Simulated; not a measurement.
# C2H5BGe: rigid scan of one bond length in Python

How does the energy of C2H5BGe change as one bond is stretched? Wanted for C2H5BGe: a rigid scan of one bond length.

All numbers are computed with an electronic-structure code through its Python package. Level of theory: r2SCAN0/def2-SVP.

### Step 1. Starting point

Bond lengths: Ge1–C2 1.864 Å, C2–C3 1.398 Å, C2–B4 1.512 Å, C3–B4 1.520 Å, Ge1–H5 1.589 Å, Ge1–H6 1.606 Å, Ge1–H7 1.558 Å, C3–H8 1.076 Å, B4–H9 1.211 Å. Angles (14 of 15 angles, heavy atoms first): Ge1–C2–C3 148.1°, Ge1–C2–B4 148.7°, C3–C2–B4 62.8°, C2–C3–B4 62.3°, C2–B4–C3 54.9°, C2–Ge1–H5 110.8°, C2–Ge1–H6 110.4°, C2–Ge1–H7 112.3°, C2–C3–H8 150.8°, B4–C3–H8 145.6°, C2–B4–H9 150.3°, C3–B4–H9 153.2°, H5–Ge1–H6 106.5°, H5–Ge1–H7 109.0°.

No structure file is read: the coordinates are typed or built in the script.

### Step 2. The script

File scan_c2h5bge.py:

```python
# -*- coding: utf-8 -*-
"""Potential curve of C2H5BGe along one bond."""

import dft as az
import matplotlib.pyplot as plt
import numpy as np

BASIS_SET = "def2-SVP"
FUNCTIONAL = "r2scan0"

GEOMETRY = """
Ge   -0.46210    1.16550   -0.85170
C     0.07730   -0.29420    0.17380
C     0.38570   -1.65640    0.22860
B     0.64290   -0.82240    1.47330
H    -1.46740    0.71240   -1.99550
H    -1.25390    2.22700    0.05630
H     0.74320    1.91000   -1.50030
H     0.55510   -2.60180   -0.25680
H     0.86770   -0.68650    2.65520
"""

geometry = az.Crystal.molecule()
for line in GEOMETRY.strip().splitlines():
    symbol, *xyz = line.split()
    geometry = geometry.atom(symbol, [float(v) for v in xyz])

symbols = [site.symbol for site in geometry.cartesian_sites]
start = np.array([site.position_ang for site in geometry.cartesian_sites])
axis = (start[5] - start[0]) / np.linalg.norm(start[5] - start[0])
moving = [5]
lengths, energies = [1.413, 1.477, 1.541, 1.606, 1.67, 1.734, 1.798, 1.895], []
for length in lengths:
    xyz = start.copy()
    xyz[moving] += (length - np.linalg.norm(start[5] - start[0])) * axis
    point = az.Crystal.molecule()
    for symbol, place in zip(symbols, xyz):
        point = point.atom(symbol, place.tolist())
    job = point.calculation()
    job = job.basis(gaussian=BASIS_SET)
    job = job.functional(FUNCTIONAL).accuracy("medium")
    r = job.run(threads=1, backend="cpu").report
    energies.append(r["free_energy_ev"])
    print(f"r = {length:6.3f} A  E = {energies[-1]:.5f} eV  <S^2> = {abs(r['mean_field']['state']['spin_squared']):.3f}")

# quartic fit about the minimum
fit = np.polynomial.Polynomial.fit(lengths, np.array(energies) - min(energies), 4).convert()
roots = [r.real for r in fit.deriv().roots() if abs(r.imag) < 1e-9 and fit.deriv(2)(r.real) > 0]
r_e = min(roots, key=lambda r: abs(r - lengths[int(np.argmin(energies))]))
print(f"minimum of the fit at {r_e:.4f} A, force constant {fit.deriv(2)(r_e):.2f} eV/A^2")
plt.figure(figsize=(4.5, 3))
plt.plot(lengths, np.array(energies) - min(energies), "o-")
plt.xlabel("bond length (A)")
plt.ylabel("E - E(min) (eV)")
plt.tight_layout()
plt.savefig("scan.png", dpi=100)
```

### Step 3. The calls as engine input

The engine receives this input (first run):

```yaml
crystal:
  periodic: [false, false, false]
  atoms:
    - { symbol: Ge, position_ang: [-0.4621, 1.1655, -0.8517] }
    - { symbol: C, position_ang: [0.0773, -0.2942, 0.1738] }
    - { symbol: C, position_ang: [0.3857, -1.6564, 0.2286] }
    - { symbol: B, position_ang: [0.6429, -0.8224, 1.4733] }
    - { symbol: H, position_ang: [-1.4674, 0.7124, -1.9955] }
    - { symbol: H, position_ang: [-1.1588867851969558, 2.0996237338804855, -0.052656806063607245] }
    - { symbol: H, position_ang: [0.7432, 1.91, -1.5003] }
    - { symbol: H, position_ang: [0.5551, -2.6018, -0.2568] }
    - { symbol: H, position_ang: [0.8677, -0.6865, 2.6552] }
accuracy: medium
basis:
  gaussian:
    orbitals: def2-SVP
hamiltonian:
  xc: r2scan0
```

### Step 4. Launch

The run is started by

```sh
python scan_c2h5bge.py
```

The program printed:

```text
r =  1.413 A  E = -59335.60305 eV  <S^2> = 0.000
r =  1.477 A  E = -59335.71980 eV  <S^2> = 0.000
r =  1.541 A  E = -59335.74477 eV  <S^2> = 0.000
r =  1.606 A  E = -59335.69889 eV  <S^2> = 0.000
r =  1.670 A  E = -59335.60107 eV  <S^2> = 0.000
r =  1.734 A  E = -59335.46455 eV  <S^2> = 0.000
r =  1.798 A  E = -59335.29986 eV  <S^2> = 0.000
r =  1.895 A  E = -59335.01444 eV  <S^2> = 0.000
minimum of the fit at 1.5296 A, force constant 17.91 eV/A^2
```

Run time: 41 s. Hardware: 1 thread of Arm Neoverse V2, shared host; peak memory 0.32 GiB.

### Step 5. Inputs of later runs

The engine's inputs for some of the other runs:

Run 2, against run 1:

```diff
@@ -9 +9 @@
-    - { symbol: H, position_ang: [-1.1588867851969558, 2.0996237338804855, -0.052656806063607245] }
+    - { symbol: H, position_ang: [-1.1904468377465702, 2.141933655301824, -0.016465182275971588] }
```

Run 3, against run 1:

```diff
@@ -9 +9 @@
-    - { symbol: H, position_ang: [-1.1588867851969558, 2.0996237338804855, -0.052656806063607245] }
+    - { symbol: H, position_ang: [-1.2220068902961845, 2.184243576723162, 0.01972644151166393] }
```

Run 5, against run 1:

```diff
@@ -9 +9 @@
-    - { symbol: H, position_ang: [-1.1588867851969558, 2.0996237338804855, -0.052656806063607245] }
+    - { symbol: H, position_ang: [-1.285620121216501, 2.269524512088047, 0.09267518320861698] }
```

### Step 6. The runs side by side

From the records of these 8 runs:

| run | distance (Å) | energy from run 3 (eV) | SCF cycles | CPU time (s) |
| --- | --- | --- | --- | --- |
| 1 | 1.41 | 0.1417 | 17 | 4.9 |
| 2 | 1.48 | 0.0250 | 17 | 4.8 |
| 3 | 1.54 | 0.0000 | 17 | 4.8 |
| 4 | 1.61 | 0.0459 | 17 | 4.9 |
| 5 | 1.67 | 0.1437 | 17 | 4.9 |
| 6 | 1.73 | 0.2802 | 17 | 4.9 |
| 7 | 1.80 | 0.4449 | 17 | 5.2 |
| 8 | 1.90 | 0.7303 | 17 | 5.2 |

### Step 7. What came out

| quantity | value |
| --- | --- |
| bond length at the fit's minimum | 1.5296 Å |
| runs compared | 8 |
| range of energy | 0.730 eV |
| lowest point, distance (Å) | 1.54 |

In words: The lowest point, at 1.54, lies inside the range. The ends stand 0.142 and 0.73 eV above it. The distance scanned is the script's pair 0, 5. Notes:
- The rest of the molecule is held rigid at a force-field or estimated start geometry, and the basis set is modest; single-reference methods fail as a bond breaks.
- The orbitals are restricted, so S² is zero by construction.
